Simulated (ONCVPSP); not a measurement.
# Es, ONCV: a sweep of the debl of the d channel, part 3 of 3

Aim: generate and test one potential in full, then change the debl of the d channel and see what happens to hardness, ghosts and transferability.

ONCVPSP 4.0.1; first potential PW91, scalar-relativistic. The steps go on from the part before.

### 7 Now with debl of the d channel (Ha) = 5.35

Input file Es.dat:

```
# ATOM AND REFERENCE CONFIGURATION
# atsym  z   nc   nv     iexc    psfile
  Es 99.00   13    4  -109134      upf
#
#   n    l    f
    1    0    2.00
    2    0    2.00
    2    1    6.00
    3    0    2.00
    3    1    6.00
    3    2   10.00
    4    0    2.00
    4    1    6.00
    4    2   10.00
    4    3   14.00
    5    0    2.00
    5    1    6.00
    5    2   10.00
    5    3   11.00
    6    0    2.00
    6    1    6.00
    7    0    2.00
#
# PSEUDOPOTENTIAL AND OPTIMIZATION
# lmax
    3
#
#   l,   rc,      ep,       ncon, nbas, qcut
    0    1.85    0.00    4    9    5.90
    1    2.60    0.00    4    7    4.80
    2    2.75    0.13    3    7    3.20
    3    1.20    0.00    3    7   14.10
#
# LOCAL POTENTIAL
# lloc, lpopt,  rc(5),   dvloc0
    4    2    0.75   -1.00
#
# VANDERBILT-KLEINMAN-BYLANDER PROJECTORs
# l, nproj, debl
    0    2    2.80
    1    3    1.90
    2    2    5.35
    3    3    2.60
#
# MODEL CORE CHARGE
# icmod, fcfact, rcfact
    3    3.50    1.25
#
# LOG DERIVATIVE ANALYSIS
# epsh1, epsh2, depsh
   -4.00    5.00    0.02
#
# OUTPUT GRID
# rlmax, drl
    6.00    0.01
#
# TEST CONFIGURATIONS
# ncnf
    4
# nvcnf
#   n    l    f
    4
    5    3   11.00
    6    0    2.00
    6    1    6.00
    7    0    1.00
#
    4
    5    3   11.00
    6    0    2.00
    6    1    6.00
    7    0    0.00
#
    4
    5    3   10.00
    6    0    2.00
    6    1    6.00
    7    0    0.00
#
    4
    5    3    9.00
    6    0    2.00
    6    1    6.00
    7    0    0.00
#
```

On the command line:

```bash
$ oncvpsp.x < Es.dat > Es.out
```

Output in Es.out (without the consistency checks and plot data):

```text
ONCVPSP  (Optimized Norm-Conservinng Vanderbilt PSeudopotential)
scalar-relativistic version 4.0.1

[... all-electron levels as in step 2 ...]

Begin loop to  construct optimized pseudo wave functions
and semi-local pseudopoentials for all angular momenta

Calculating optimized projector #   1

 for l=   0

    Fraction of norm inside rc  0.911729
    Optimizing pswf for qcut=   5.90 a_B^-1,  ecut=  17.38 Ha
    Residual kinetic energy error=  5.47D-05 Ha

    Energy error per electron        Cutoff
         Ha          eV             Ha
         0.01000     0.27211       11.08
         0.00100     0.02721       14.06
         0.00010     0.00272       16.99
         0.00001     0.00027       59.49

Calculating optimized projector #   2

 for l=   0

    Fraction of norm inside rc  0.040610
    Optimizing pswf for qcut=   5.90 a_B^-1,  ecut=  17.38 Ha
    Residual kinetic energy error=  2.14D-05 Ha

    Energy error per electron        Cutoff
         Ha          eV             Ha
         0.01000     0.27211        8.36
         0.00100     0.02721       12.65
         0.00010     0.00272       15.74
         0.00001     0.00027       21.77

   Wellstate for l =  1  n =  8
     eigenvalue =   0.9966
     asymptotic potential =   1.4966
     half-point radius =  5.0832

   Wellstate for l =  1  n =  9
     eigenvalue =   2.8966
     asymptotic potential =   3.3966
     half-point radius =  4.3754

Calculating optimized projector #   1

 for l=   1

    Fraction of norm inside rc  0.940007
    Optimizing pswf for qcut=   4.80 a_B^-1,  ecut=  11.53 Ha
    Residual kinetic energy error=  2.33D-07 Ha

    Energy error per electron        Cutoff
         Ha          eV             Ha
         0.01000     0.27211        4.97
         0.00100     0.02721        6.53
         0.00010     0.00272        7.90
         0.00001     0.00027        8.86

Calculating optimized projector #   2

 for l=   1

    Fraction of norm inside rc  0.180274
    Optimizing pswf for qcut=   4.80 a_B^-1,  ecut=  11.53 Ha
    Residual kinetic energy error=  3.45D-05 Ha

    Energy error per electron        Cutoff
         Ha          eV             Ha
         0.01000     0.27211        4.56
         0.00100     0.02721        6.09
         0.00010     0.00272        9.34
         0.00001     0.00027       21.64

Calculating optimized projector #   3

 for l=   1

    Fraction of norm inside rc  0.172036
    Optimizing pswf for qcut=   4.80 a_B^-1,  ecut=  11.53 Ha
    Residual kinetic energy error=  3.19D-04 Ha

    Energy error per electron        Cutoff
         Ha          eV             Ha
         0.01000     0.27211        5.79
         0.00100     0.02721        9.09
         0.00010     0.00272       18.81
         0.00001     0.00027       32.28

WARNING wellstate: moderately localized bound state found for n= 6 l=  2
WARNING scattering state with energy  0.05000000
WARNING will be used for the first projector

   Wellstate for l =  2  n =  7
     eigenvalue =   0.0500
     asymptotic potential =   0.5500
     half-point radius = 29.7993

   Wellstate for l =  2  n = 10
     eigenvalue =   5.4000
     asymptotic potential =   5.9000
     half-point radius =  4.4681

Calculating optimized projector #   1

 for l=   2

    Fraction of norm inside rc  0.087777
    Optimizing pswf for qcut=   3.20 a_B^-1,  ecut=   5.11 Ha
    Residual kinetic energy error=  2.67D-04 Ha

    Energy error per electron        Cutoff
         Ha          eV             Ha
         0.01000     0.27211        2.65
         0.00100     0.02721        4.27
         0.00010     0.00272        7.53
         0.00001     0.00027       24.25

Calculating optimized projector #   2

 for l=   2

    Fraction of norm inside rc  0.143540
    Optimizing pswf for qcut=   3.20 a_B^-1,  ecut=   5.11 Ha
    Residual kinetic energy error=  3.59D-01 Ha

    Energy error per electron        Cutoff
         Ha          eV             Ha
         0.01000     0.27211       42.56
         0.00100     0.02721       84.37

   Wellstate for l =  3  n =  7
     eigenvalue =   2.4320
     asymptotic potential =   2.9320
     half-point radius =  3.5858

   Wellstate for l =  3  n =  7
     eigenvalue =   5.0320
     asymptotic potential =   5.5320
     half-point radius =  2.4540

Calculating optimized projector #   1

 for l=   3

    Fraction of norm inside rc  0.631783
    Optimizing pswf for qcut=  14.11 a_B^-1,  ecut=  99.52 Ha
    Residual kinetic energy error=  6.67D-07 Ha

    Energy error per electron        Cutoff
         Ha          eV             Ha
         0.01000     0.27211       61.06
         0.00100     0.02721       73.40
         0.00010     0.00272       82.73
         0.00001     0.00027       90.36

Calculating optimized projector #   2

 for l=   3

    Fraction of norm inside rc  0.055270
    Optimizing pswf for qcut=  14.11 a_B^-1,  ecut=  99.52 Ha
    Residual kinetic energy error=  3.17D-07 Ha

    Energy error per electron        Cutoff
         Ha          eV             Ha
         0.01000     0.27211       53.94
         0.00100     0.02721       68.37
         0.00010     0.00272       79.86
         0.00001     0.00027       88.95

Calculating optimized projector #   3

 for l=   3

    Fraction of norm inside rc  0.077271
    Optimizing pswf for qcut=  14.11 a_B^-1,  ecut=  99.52 Ha
    Residual kinetic energy error=  2.46D-06 Ha

    Energy error per electron        Cutoff
         Ha          eV             Ha
         0.01000     0.27211       61.94
         0.00100     0.02721       75.98
         0.00010     0.00272       86.83
         0.00001     0.00027       94.84

Construct Vanderbilt / Kleinmman-Bylander projectors

B matrix Hermiticity error, ll=   0
   1   2    2.2544E-04

  Orthonormal projector coefficients  2.0804E+01  1.6323E+00

B matrix Hermiticity error, ll=   1
   1   2   -2.0902E-04
   1   3    4.1514E-04
   2   3    1.4296E-04

  Orthonormal projector coefficients  1.7955E+01  2.2347E+00  2.8736E-01

B matrix Hermiticity error, ll=   2
   1   2    9.1413E-05

  Orthonormal projector coefficients  1.3823E+01  5.0341E+00

B matrix Hermiticity error, ll=   3
   1   2   -5.2231E-04
   1   3   -1.2531E-03
   2   3   -2.6446E-04

  Orthonormal projector coefficients -2.8255E+00 -1.0741E+00  6.2391E-01

Model core correction analysis
  based on d2Exc/dn_idn_j

d2excae - all-electron derivatives

   -1.500507D-02   -1.429518D-02   -1.052741D-02   -1.854113D-03
   -1.429506D-02   -2.106786D-02   -1.642783D-02   -1.160341D-03
   -1.052727D-02   -1.642777D-02   -1.900371D-02   -3.326044D-03
   -1.853673D-03   -1.160167D-03   -3.325129D-03   -2.638575D-02

d2excps - pseudofunction derivatives with no core correction

   -2.584725D-02   -2.132131D-02   -1.482710D-02   -2.347058D-03
   -2.132132D-02   -2.281496D-02   -1.791727D-02   -1.272303D-03
   -1.482706D-02   -1.791724D-02   -1.856933D-02   -3.484849D-03
   -2.346634D-03   -1.272067D-03   -3.483931D-03   -2.641007D-02

rms 2nd derivative error    4.042764E-03

rmatch, rhocmatch    0.9321   17.8021

Teter function model core charge with specified parameters

d2excps - pseudofunction derivatives with core correction

   -1.979721D-02   -1.783787D-02   -1.319563D-02   -2.074676D-03
   -1.783781D-02   -2.077634D-02   -1.675445D-02   -1.129662D-03
   -1.319554D-02   -1.675443D-02   -1.796012D-02   -3.407073D-03
   -2.074241D-03   -1.129485D-03   -3.406154D-03   -2.639838D-02

rms 2nd derivative error    1.996956E-03

Pseudoatom total energy -145.149279

Diagnostic tests using Vanderbilt-Kleinman-Bylander pseudopotentials
  1 or more projectors used as specified by nproj input data

   l    rcore       rmatch      e in        delta e   norm test  slope test

   0   1.8544260   1.9107304  -2.1398103   0.0000010   1.0001954   1.0001937
   0   1.8544260   1.9107304  -0.1489668   0.0000029   1.0000446   1.0000375

   1   2.6079209   2.6871030  -0.9033532   0.0000014   1.0000786   1.0000790
   1   2.6079209   2.6871030   0.9966468   0.0000128   1.0001672   1.0001672
   1   2.6079209   2.6871030   2.8966468   0.0000043   1.0002834   1.0002834

   2   2.7521762   2.8357383   0.0500000  -0.0000672   0.9992767   0.9992767
run_diag: lschvkbbe ERROR   2   5   2  60  5.40000001E+00  5.40068832E+00
   2   2.7521762   2.8357383   5.4000000   0.0006883   0.0256224   0.0258138

   3   1.2054658   1.2420664  -0.1680420  -0.0000390   1.0002731   1.0001654
   3   1.2054658   1.2420664   2.4319580  -0.0001034   1.0007033   1.0007033
   3   1.2054658   1.2420664   5.0319580   0.0000625   1.0008088   1.0008088

 Testing for bound ghosts
   n   l    E NL Schr. Eq   E Basis Diag.   E Cutoff

       0                      -12.606592    101.91  WARNING - GHOST(-)
   1   0       -2.139809       -2.139796    101.91
   2   0       -0.148964       -0.084839    101.91

       1                       -1.181760     44.78  WARNING - GHOST(-)
   2   1       -0.903352       -0.903307     44.78

       2                       -2.409482     34.04  WARNING - GHOST(-)
       2                       -0.014084     34.04  WARNING - GHOST(-)

   4   3       -0.168081       -0.160313    267.35

 Testing for highly-localized positive-energy ghosts
       l    <radius>/rc     E Basis Diag.   E Cutoff

       2        0.505054        5.480414     34.04  WARNING - GHOST(+)

Test configuration 0

   n   l     f        eae           eps        diff
   1   0  2.0000-5122.31799105
   2   0  2.0000 -985.66603812
   2   1  6.0000 -793.90273567
   3   0  2.0000 -254.52373672
   3   1  6.0000 -202.25744699
   3   2 10.0000 -162.38200550
   4   0  2.0000  -67.50855725
   4   1  6.0000  -50.51433935
   4   2 10.0000  -35.32758235
   4   3 14.0000  -19.87007575
   5   0  2.0000  -15.42720693
   5   1  6.0000  -10.00271194
   5   2 10.0000   -4.83334213
   5   3 11.0000   -0.16804200   -0.16808105   -3.90D-05
   6   0  2.0000   -2.13981030   -2.13980926    1.04D-06
   6   1  6.0000   -0.90335320   -0.90335183    1.37D-06
   7   0  2.0000   -0.14896681   -0.14896391    2.90D-06

    Total energies and differences
      AE_ref= -3.38335455D+04  AE_tst= -3.38335455D+04  dif=  0.00D+00
      PS_ref= -1.45149279D+02  PS_tst= -1.45149279D+02  dif= -1.42D-13
      PSP excitation error=  1.42D-13

Test configuration 1

   n   l     f        eae           eps        diff
   1   0  2.0000-5122.56603524
   2   0  2.0000 -985.91315047
   2   1  6.0000 -794.14985971
   3   0  2.0000 -254.77003683
   3   1  6.0000 -202.50374095
   3   2 10.0000 -162.62832037
   4   0  2.0000  -67.75497959
   4   1  6.0000  -50.76078135
   4   2 10.0000  -35.57401622
   4   3 14.0000  -20.11642349
   5   0  2.0000  -15.67374362
   5   1  6.0000  -10.24945716
   5   2 10.0000   -5.08046034
   5   3 11.0000   -0.41577446   -0.41587563   -1.01D-04
   6   0  2.0000   -2.38929280   -2.38919076    1.02D-04
   6   1  6.0000   -1.15230846   -1.15208348    2.25D-04
   7   0  1.0000   -0.34867720   -0.34866676    1.04D-05

    Total energies and differences
      AE_ref= -3.38335455D+04  AE_tst= -3.38332991D+04  dif=  2.46D-01
      PS_ref= -1.45149279D+02  PS_tst= -1.44902664D+02  dif=  2.47D-01
      PSP excitation error= -1.86D-04

Test configuration 2

   n   l     f        eae           eps        diff
   1   0  2.0000-5122.85379106
   2   0  2.0000 -986.19943469
   2   1  6.0000 -794.43615474
   3   0  2.0000 -255.05508115
   3   1  6.0000 -202.78877396
   3   2 10.0000 -162.91338533
   4   0  2.0000  -68.04019330
   4   1  6.0000  -51.04601862
   4   2 10.0000  -35.85923779
   4   3 14.0000  -20.40151611
   5   0  2.0000  -15.95906133
   5   1  6.0000  -10.53504930
   5   2 10.0000   -5.36652675
   5   3 11.0000   -0.70198145   -0.70212655   -1.45D-04
   6   0  2.0000   -2.67792965   -2.67762847    3.01D-04
   6   1  6.0000   -1.43833029   -1.43773329    5.97D-04

    Total energies and differences
      AE_ref= -3.38335455D+04  AE_tst= -3.38328386D+04  dif=  7.07D-01
      PS_ref= -1.45149279D+02  PS_tst= -1.44441927D+02  dif=  7.07D-01
      PSP excitation error= -4.90D-04

Test configuration 3

   n   l     f        eae           eps        diff
   1   0  2.0000-5123.43543475
   2   0  2.0000 -986.78999156
   2   1  6.0000 -795.02633273
   3   0  2.0000 -255.65484577
   3   1  6.0000 -203.38855786
   3   2 10.0000 -163.51292144
   4   0  2.0000  -68.63841199
   4   1  6.0000  -51.64385167
   4   2 10.0000  -36.45706947
   4   3 14.0000  -21.00036334
   5   0  2.0000  -16.55420590
   5   1  6.0000  -11.12647578
   5   2 10.0000   -5.95050280
   5   3 10.0000   -1.24738193   -1.24540239    1.98D-03
   6   0  2.0000   -3.20662023   -3.20662349   -3.26D-06
   6   1  6.0000   -1.92346865   -1.92545597   -1.99D-03

    Total energies and differences
      AE_ref= -3.38335455D+04  AE_tst= -3.38318676D+04  dif=  1.68D+00
      PS_ref= -1.45149279D+02  PS_tst= -1.43473430D+02  dif=  1.68D+00
      PSP excitation error=  2.08D-03

Test configuration 4

psatom: WARNING lschvkbb convergence error n,l,iter=   4   3   3
ea(ii),et,emin,emax -1.680811E-01 -1.848892E-01 -1.848892E-01 -1.848892E-01
run_config: WARNING for fully non-local PS atom, stg. 1
 WARNING no output for configuration 5
```

Run time: 9.1 s. Hardware: 1 thread, shared host.

The projector energies used in the d channel were 0.050, 5.400 Ha; the program set a typed value aside.

1 test gave no usable energy difference (5f9 6s2 6p6 7s0).

The tests as a table, with energies relative to 5f11 6s2 6p6 7s2.

```csv
valence configuration,charge,ΔE all-electron (eV),error AE − PS (meV)
5f11 6s2 6p6 7s1,+1,6.706,-5.1
5f11 6s2 6p6 7s0,+2,19.235,-13
5f10 6s2 6p6 7s0,+3,45.659,+57
```

Compared with the first run, the loose cutoff stays at 73 Ha, the largest error in the tests that it solved is +57 meV (5f10 6s2 6p6 7s0), a bound ghost remains (s, p, d) and the phase difference near zero goes from 0.00 to 0.26 rad.

### 8 Results

This closing draws on all 3 parts.

Cutoffs, loose and tight: the cutoffs (Ha) at which the residual kinetic energy of the hardest occupied pseudo-wave falls to 1 and 0.1 mHa per electron; empty and scattering waves don't count. The number of plane waves in a given cell goes as the cutoff to the power 3/2; it is given for the loose cutoff, relative to the first potential. Test errors are all-electron less pseudo. The phase difference is the largest within 0.5 Ha of zero, over the channels with partial waves. 6 further runs were made in the same way; their inputs and logs are not shown.

| debl of the d channel (Ha) | outcome | cutoff, loose | cutoff, tight | plane waves, relative | bound ghosts | largest test error (meV) | phase difference near zero (rad) |
| --- | --- | --- | --- | --- | --- | --- | --- |
| 0.2 | generated | 73 Ha | 83 Ha | 1.00 | s, p, d | +57 (1 test unsolved) | 0.000 |
| 0.3 | generated | 73 Ha | 83 Ha | 1.00 | s, p, d | +57 (1 test unsolved) | 0.000 |
| 0.45 | generated | 73 Ha | 83 Ha | 1.00 | s, p, d | +57 (1 test unsolved) | 0.000 |
| 0.8 | generated | 73 Ha | 83 Ha | 1.00 | s, p, d | +57 (1 test unsolved) | 0.000 |
| 1.1 | generated | 73 Ha | 83 Ha | 1.00 | s, p, d | +57 (1 test unsolved) | 0.000 |
| 1.7 | generated | 73 Ha | 83 Ha | 1.00 | s, p, d | +57 (1 test unsolved) | 0.001 |
| 3.1 (first) | generated | 73 Ha | 83 Ha | 1.00 | s, p, d | +57 (1 test unsolved) | 0.002 |
| 3.4 | generated | 73 Ha | 83 Ha | 1.00 | s, p, d | +57 (1 test unsolved) | 0.003 |
| 5.35 | generated | 73 Ha | 83 Ha | 1.00 | s, p, d | +57 (1 test unsolved) | 0.256 |

**Reading.** Over this range the loose cutoff stays at 73 Ha. The d channel is empty in the reference atom, so the loose and tight cutoffs don't see it. Every potential shown has a bound ghost; this setting does not remove it.

The first potential by itself. It has a bound ghost (s, p, d), a state that the atom doesn't have, and that rules the file out. By total energies transferability is fair where solved: the largest error is 57 meV on 45.7 eV, for 5f10 6s2 6p6 7s0. That test lies far up in energy; among those under 40 eV, nearer to bonding, the largest error is 13 meV. Of the tests 1 gave no usable energy difference, which is a warning in itself.
